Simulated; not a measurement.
Born–Oppenheimer molecular dynamics of a periodic cell of 23 atoms, Li₃Ge₈N₁₂ (host LiGe2N3, host structure Cmc2_1, one Li atom removed), cell charge -1. It starts from an unrelaxed structure (largest force component 1.25 eV/Å).

The calculation used an electronic-structure code, DFT LDA, scalar-relativistic, plane waves, PAW. Settings: accuracy low, cutoff 420 eV, k mesh 1x2x2, fermi-dirac smearing 0.05 eV, no spin polarisation.

* ensemble: NVE (velocity Verlet)
* time step: 1.5 fs
* steps asked: 140
* starting velocities drawn for: 2400 K
* seed: 38164

Frames 3 fs apart, positions in Å, forces in eV/Å.

Velocities at 45.0 fs (Å/ps):

```
Li 18.93 -16.90 3.38
Li 10.58 13.12 -3.90
Ge -0.54 -3.99 0.87
Ge 4.72 3.41 5.56
Ge -0.91 0.62 -3.63
Ge 0.84 0.86 -1.87
N -0.60 13.58 6.78
N -9.63 -12.54 4.43
N -6.38 -9.35 5.41
N -10.70 21.71 14.11
N 0.74 1.69 -2.60
N -11.51 -6.28 -3.07
Li 9.24 -29.00 8.69
Ge 0.85 -3.98 1.05
Ge 1.28 4.76 -1.97
Ge -1.47 -2.91 -4.61
Ge -0.48 -3.09 -3.19
N 1.93 16.48 0.14
N 4.67 10.22 3.24
N -18.24 -7.15 4.51
N 0.24 -2.27 -3.28
N 5.84 5.51 1.80
N 2.15 7.01 4.82
```

```xyz
23
Lattice="-9.5482 0.0000 0.0000 0.0000 -5.5133 0.0000 0.0000 0.0000 5.0490" Properties=species:S:1:pos:R:3:forces:R:3 time_fs=45.0 energy_less_start_eV=3.501 T=1177
Li -0.328 -3.629 2.567 0.61 -0.02 -0.35
Li 0.014 -1.731 5.240 0.03 -0.35 0.07
Ge -7.829 -0.968 2.358 -2.20 0.42 0.01
Ge -1.560 -0.977 2.544 -1.25 1.98 -0.48
Ge -1.615 -4.565 5.099 0.04 1.29 -2.15
Ge -7.958 -4.567 5.099 3.51 0.06 -2.66
N -2.759 -3.324 0.730 -0.68 -0.20 0.39
N -6.679 -3.338 0.599 -0.54 -2.06 1.08
N -6.522 -1.963 3.019 0.81 -2.20 0.94
N -2.894 -2.041 3.230 -1.15 1.03 0.99
N 0.057 -4.136 0.545 -3.94 1.92 0.49
N 0.043 -1.661 2.674 0.76 -0.29 0.78
Li -4.936 -1.107 2.553 0.99 1.02 -0.47
Ge -3.310 -3.664 2.439 -2.11 -0.42 0.50
Ge -6.300 -3.899 2.458 -2.02 4.01 -2.00
Ge -6.276 -1.749 4.830 -1.92 -0.94 0.80
Ge -3.295 -1.682 5.179 -1.21 -0.28 -2.30
N -7.707 -0.773 0.520 0.04 -0.60 0.62
N -1.890 -0.696 0.668 0.31 -0.78 0.66
N -2.026 -4.647 3.104 4.01 -3.07 2.76
N -7.593 -4.860 3.224 -1.71 0.11 -0.03
N -4.941 -0.906 0.464 3.57 -0.91 0.39
N -4.856 -4.596 2.904 4.04 0.28 -0.03
23
Lattice="-9.5482 0.0000 0.0000 0.0000 -5.5133 0.0000 0.0000 0.0000 5.0490" Properties=species:S:1:pos:R:3:forces:R:3 time_fs=48.0 energy_less_start_eV=3.186 T=1287
Li -0.268 -3.679 2.575 0.42 0.07 -0.34
Li 0.045 -1.694 5.229 -0.15 -0.40 0.10
Ge -7.832 -0.980 2.361 -2.36 0.50 -0.10
Ge -1.547 -0.966 2.561 -2.43 1.97 -0.72
Ge -1.618 -4.563 5.087 -0.34 1.82 -1.83
Ge -7.954 -4.564 5.092 2.35 0.44 -2.76
N -2.762 -3.285 0.751 -0.11 -1.17 0.31
N -6.709 -3.381 0.615 0.24 -0.41 0.80
N -6.539 -1.998 3.038 0.59 -1.80 0.34
N -2.930 -1.973 3.275 -0.94 -0.23 -0.03
N 0.048 -4.125 0.539 -3.26 1.81 0.26
N 0.012 -1.681 2.667 2.15 -0.41 0.86
Li -4.902 -1.187 2.576 0.93 1.25 -0.48
Ge -3.309 -3.676 2.442 -1.91 0.73 0.71
Ge -6.297 -3.883 2.451 -1.68 2.95 -1.70
Ge -6.281 -1.758 4.817 -1.11 -0.52 2.26
Ge -3.297 -1.692 5.168 -0.55 0.71 -1.94
N -7.701 -0.726 0.523 0.43 -2.16 0.87
N -1.875 -0.668 0.680 -0.26 -1.49 0.70
N -2.068 -4.678 3.126 4.57 -2.63 2.85
N -7.597 -4.867 3.214 -1.53 0.23 -0.03
N -4.914 -0.893 0.470 2.00 -1.54 0.01
N -4.837 -4.574 2.919 2.95 0.31 -0.14
23
Lattice="-9.5482 0.0000 0.0000 0.0000 -5.5133 0.0000 0.0000 0.0000 5.0490" Properties=species:S:1:pos:R:3:forces:R:3 time_fs=51.0 energy_less_start_eV=2.960 T=1365
Li -0.203 -3.729 2.579 0.27 0.18 -0.33
Li 0.075 -1.662 5.219 -0.35 -0.48 0.12
Ge -7.837 -0.991 2.363 -2.31 0.40 -0.04
Ge -1.536 -0.952 2.576 -3.12 1.67 -0.88
Ge -1.621 -4.558 5.073 -0.84 1.86 -1.42
Ge -7.946 -4.561 5.081 0.35 0.66 -2.64
N -2.766 -3.252 0.775 0.31 -1.96 0.25
N -6.737 -3.426 0.636 1.10 1.17 0.58
N -6.552 -2.043 3.059 0.27 -1.05 -0.33
N -2.971 -1.907 3.319 -0.40 -1.21 -1.19
N 0.018 -4.102 0.534 -1.41 1.52 -0.08
N -0.006 -1.703 2.665 2.93 -0.48 0.92
Li -4.857 -1.252 2.593 0.73 1.36 -0.48
Ge -3.310 -3.688 2.447 -0.82 1.16 0.98
Ge -6.296 -3.863 2.442 -0.90 1.55 -1.13
Ge -6.288 -1.768 4.807 -0.23 -0.09 3.52
Ge -3.300 -1.700 5.155 0.18 1.39 -1.33
N -7.692 -0.693 0.531 0.68 -3.30 0.98
N -1.862 -0.649 0.696 -0.62 -1.82 0.71
N -2.082 -4.724 3.166 4.06 -1.37 2.35
N -7.611 -4.872 3.204 -1.14 0.40 -0.06
N -4.874 -0.889 0.477 0.25 -1.91 -0.22
N -4.801 -4.551 2.932 1.02 0.36 -0.27
23
Lattice="-9.5482 0.0000 0.0000 0.0000 -5.5133 0.0000 0.0000 0.0000 5.0490" Properties=species:S:1:pos:R:3:forces:R:3 time_fs=54.0 energy_less_start_eV=3.010 T=1348
Li -0.134 -3.777 2.578 0.15 0.30 -0.31
Li 0.101 -1.636 5.210 -0.52 -0.56 0.13
Ge -7.846 -1.002 2.366 -2.10 0.18 0.15
Ge -1.530 -0.936 2.591 -3.04 0.87 -1.03
Ge -1.625 -4.551 5.057 -1.29 1.45 -0.70
Ge -7.939 -4.557 5.068 -1.53 0.42 -2.38
N -2.769 -3.232 0.800 0.56 -2.38 0.08
N -6.759 -3.464 0.661 1.77 2.33 0.32
N -6.563 -2.095 3.078 -0.05 -0.02 -0.76
N -3.015 -1.849 3.356 0.36 -1.92 -2.40
N -0.020 -4.071 0.529 0.68 1.20 -0.33
N -0.006 -1.728 2.670 2.82 -0.32 0.95
Li -4.802 -1.299 2.604 0.40 1.43 -0.49
Ge -3.312 -3.697 2.452 0.79 1.25 1.16
Ge -6.297 -3.841 2.432 -0.09 0.10 -0.51
Ge -6.295 -1.778 4.800 0.51 0.22 4.36
Ge -3.302 -1.707 5.140 0.95 1.57 -0.42
N -7.679 -0.680 0.545 0.70 -3.56 0.79
N -1.853 -0.642 0.716 -0.76 -1.71 0.64
N -2.071 -4.780 3.220 2.90 0.36 1.36
N -7.632 -4.874 3.193 -0.66 0.55 -0.10
N -4.832 -0.897 0.482 -1.38 -1.90 -0.24
N -4.758 -4.525 2.944 -1.15 0.15 -0.26
23
Lattice="-9.5482 0.0000 0.0000 0.0000 -5.5133 0.0000 0.0000 0.0000 5.0490" Properties=species:S:1:pos:R:3:forces:R:3 time_fs=57.0 energy_less_start_eV=3.345 T=1231
Li -0.063 -3.821 2.574 0.05 0.42 -0.29
Li 0.119 -1.617 5.203 -0.65 -0.65 0.13
Ge -7.857 -1.012 2.368 -1.76 -0.04 0.42
Ge -1.527 -0.920 2.604 -2.31 -0.37 -1.23
Ge -1.631 -4.542 5.040 -1.41 0.85 0.56
Ge -7.933 -4.552 5.051 -2.61 -0.14 -1.90
N -2.768 -3.227 0.825 0.63 -2.35 -0.31
N -6.770 -3.488 0.688 1.95 2.84 -0.20
N -6.575 -2.147 3.092 -0.30 1.22 -0.74
N -3.056 -1.802 3.379 1.20 -2.41 -3.34
N -0.054 -4.032 0.521 2.26 0.90 -0.44
N 0.011 -1.756 2.680 1.95 0.05 0.96
Li -4.743 -1.329 2.609 -0.09 1.48 -0.57
Ge -3.313 -3.706 2.459 2.30 1.36 1.15
Ge -6.297 -3.819 2.421 0.53 -1.28 0.04
Ge -6.301 -1.788 4.799 1.05 0.34 4.69
Ge -3.304 -1.712 5.125 1.72 1.27 0.62
N -7.662 -0.689 0.563 0.51 -2.88 0.28
N -1.849 -0.645 0.741 -0.73 -1.25 0.43
N -2.042 -4.832 3.282 1.58 1.99 0.03
N -7.657 -4.873 3.182 -0.19 0.61 -0.13
N -4.799 -0.917 0.486 -2.67 -1.63 -0.10
N -4.723 -4.498 2.954 -3.00 -0.32 -0.05
23
Lattice="-9.5482 0.0000 0.0000 0.0000 -5.5133 0.0000 0.0000 0.0000 5.0490" Properties=species:S:1:pos:R:3:forces:R:3 time_fs=60.0 energy_less_start_eV=3.786 T=1077
Li 0.009 -3.859 2.566 -0.06 0.56 -0.28
Li 0.130 -1.606 5.198 -0.69 -0.74 0.12
Ge -7.870 -1.023 2.372 -1.26 -0.17 0.70
Ge -1.526 -0.903 2.615 -1.36 -1.72 -1.47
Ge -1.638 -4.532 5.024 -0.99 0.44 2.46
Ge -7.930 -4.548 5.032 -2.79 -0.63 -1.19
N -2.763 -3.236 0.849 0.59 -1.96 -0.88
N -6.769 -3.495 0.714 1.57 2.66 -1.10
N -6.588 -2.192 3.102 -0.46 2.50 -0.28
N -3.090 -1.770 3.380 1.99 -2.71 -3.58
N -0.075 -3.987 0.511 2.98 0.55 -0.48
N 0.040 -1.782 2.696 0.68 0.47 0.97
Li -4.685 -1.340 2.606 -0.71 1.54 -0.72
Ge -3.311 -3.712 2.467 3.15 1.45 1.08
Ge -6.297 -3.798 2.410 0.92 -2.46 0.50
Ge -6.307 -1.797 4.804 1.37 0.24 4.59
Ge -3.303 -1.715 5.111 2.29 0.77 1.44
N -7.642 -0.715 0.584 0.15 -1.66 -0.38
N -1.848 -0.656 0.768 -0.60 -0.64 0.08
N -2.003 -4.873 3.344 0.37 3.02 -1.66
N -7.683 -4.868 3.170 0.20 0.55 -0.16
N -4.783 -0.947 0.489 -3.37 -1.32 0.08
N -4.705 -4.473 2.964 -3.96 -0.76 0.17
23
Lattice="-9.5482 0.0000 0.0000 0.0000 -5.5133 0.0000 0.0000 0.0000 5.0490" Properties=species:S:1:pos:R:3:forces:R:3 time_fs=63.0 energy_less_start_eV=4.086 T=973
Li 0.079 -3.890 2.554 -0.20 0.71 -0.29
Li 0.133 -1.605 5.194 -0.66 -0.82 0.10
Ge -7.885 -1.033 2.376 -0.60 -0.11 0.89
Ge -1.528 -0.889 2.625 -0.52 -2.80 -1.63
Ge -1.647 -4.522 5.011 -0.07 0.41 4.78
Ge -7.930 -4.545 5.012 -2.37 -0.83 -0.39
N -2.754 -3.256 0.866 0.44 -1.39 -1.44
N -6.758 -3.486 0.732 0.86 2.01 -2.12
N -6.605 -2.221 3.110 -0.49 3.46 0.30
N -3.112 -1.755 3.360 2.62 -2.87 -2.95
N -0.077 -3.939 0.498 2.87 0.11 -0.55
N 0.073 -1.806 2.718 -0.69 0.77 1.00
Li -4.636 -1.332 2.595 -1.36 1.61 -0.90
Ge -3.305 -3.717 2.477 3.01 1.31 1.16
Ge -6.296 -3.781 2.399 1.02 -3.21 0.86
Ge -6.310 -1.806 4.814 1.48 -0.03 4.16
Ge -3.300 -1.718 5.098 2.40 0.37 1.80
N -7.621 -0.752 0.602 -0.35 -0.32 -0.94
N -1.852 -0.670 0.795 -0.46 -0.04 -0.39
N -1.962 -4.896 3.396 -0.61 3.27 -3.61
N -7.708 -4.860 3.157 0.52 0.39 -0.21
N -4.787 -0.985 0.493 -3.20 -1.12 0.15
N -4.712 -4.453 2.975 -3.64 -0.87 0.21
23
Lattice="-9.5482 0.0000 0.0000 0.0000 -5.5133 0.0000 0.0000 0.0000 5.0490" Properties=species:S:1:pos:R:3:forces:R:3 time_fs=66.0 energy_less_start_eV=4.057 T=983
Li 0.147 -3.913 2.539 -0.40 0.87 -0.31
Li 0.127 -1.613 5.192 -0.55 -0.86 0.07
Ge -7.900 -1.044 2.381 0.13 0.15 0.91
Ge -1.530 -0.878 2.634 0.14 -3.49 -1.67
Ge -1.655 -4.511 5.003 1.02 0.54 6.68
Ge -7.934 -4.542 4.992 -1.70 -0.82 0.28
N -2.743 -3.286 0.875 0.17 -0.75 -1.79
N -6.743 -3.464 0.738 0.17 1.12 -2.77
N -6.624 -2.229 3.120 -0.35 3.69 0.61
N -3.118 -1.757 3.322 2.85 -2.89 -1.74
N -0.062 -3.891 0.482 2.18 -0.38 -0.63
N 0.102 -1.826 2.746 -1.94 0.91 1.02
Li -4.604 -1.304 2.572 -1.81 1.64 -0.97
Ge -3.296 -3.721 2.488 2.10 0.96 1.35
Ge -6.294 -3.767 2.390 0.70 -3.23 1.07
Ge -6.312 -1.815 4.829 1.34 -0.41 3.48
Ge -3.293 -1.720 5.087 1.98 0.18 1.75
N -7.602 -0.791 0.614 -0.96 0.88 -1.18
N -1.859 -0.685 0.820 -0.33 0.45 -0.94
N -1.924 -4.898 3.426 -1.27 3.00 -5.16
N -7.730 -4.850 3.143 0.77 0.17 -0.26
N -4.810 -1.030 0.497 -2.07 -1.00 0.12
N -4.741 -4.438 2.987 -2.15 -0.72 0.08
23
Lattice="-9.5482 0.0000 0.0000 0.0000 -5.5133 0.0000 0.0000 0.0000 5.0490" Properties=species:S:1:pos:R:3:forces:R:3 time_fs=69.0 energy_less_start_eV=3.652 T=1124
Li 0.210 -3.925 2.520 -0.66 1.03 -0.35
Li 0.114 -1.633 5.191 -0.39 -0.87 0.03
Ge -7.915 -1.055 2.387 0.73 0.55 0.73
Ge -1.531 -0.872 2.639 0.65 -3.83 -1.62
Ge -1.663 -4.500 5.004 1.97 0.35 7.05
Ge -7.939 -4.540 4.971 -1.00 -0.74 0.69
N -2.731 -3.320 0.873 -0.30 -0.06 -1.75
N -6.726 -3.435 0.727 -0.30 0.07 -2.65
N -6.646 -2.214 3.134 -0.01 3.06 0.46
N -3.106 -1.778 3.273 2.48 -2.70 -0.48
N -0.033 -3.844 0.462 1.21 -0.84 -0.66
N 0.119 -1.839 2.781 -2.84 0.98 1.00
Li -4.594 -1.256 2.538 -1.81 1.55 -0.80
Ge -3.285 -3.723 2.500 1.03 0.62 1.42
Ge -6.290 -3.757 2.382 -0.10 -2.45 1.00
Ge -6.312 -1.825 4.848 0.84 -0.79 2.52
Ge -3.285 -1.722 5.078 1.23 0.08 1.51
N -7.589 -0.824 0.619 -1.64 1.83 -1.08
N -1.867 -0.698 0.839 -0.23 0.79 -1.49
N -1.894 -4.882 3.425 -1.52 2.75 -5.32
N -7.747 -4.838 3.127 0.97 -0.05 -0.28
N -4.846 -1.081 0.502 -0.19 -0.76 0.13
N -4.783 -4.428 3.000 -0.13 -0.57 -0.05
```

Of the whole run (210 fs, mean temperature of the second half 1235 K): The conserved energy stayed within 1.5 meV per atom of its start (net change 0.78 meV per atom), so the integration is sound. The temperature averaged 0.51 of the 2400 K drawn at the start: a run that starts near a minimum puts about half its kinetic energy into the potential. A run of 0.21 ps of so small a system gives no equilibrium averages. Limits of this set-up: coarse k mesh, low accuracy level, charged cell in a uniform background, uncorrected.

The run took 6.1 min on 1 thread of Intel(R) Xeon(R) 6975P-C (Granite Rapids), with other jobs on the host, peak memory 0.63 GiB.
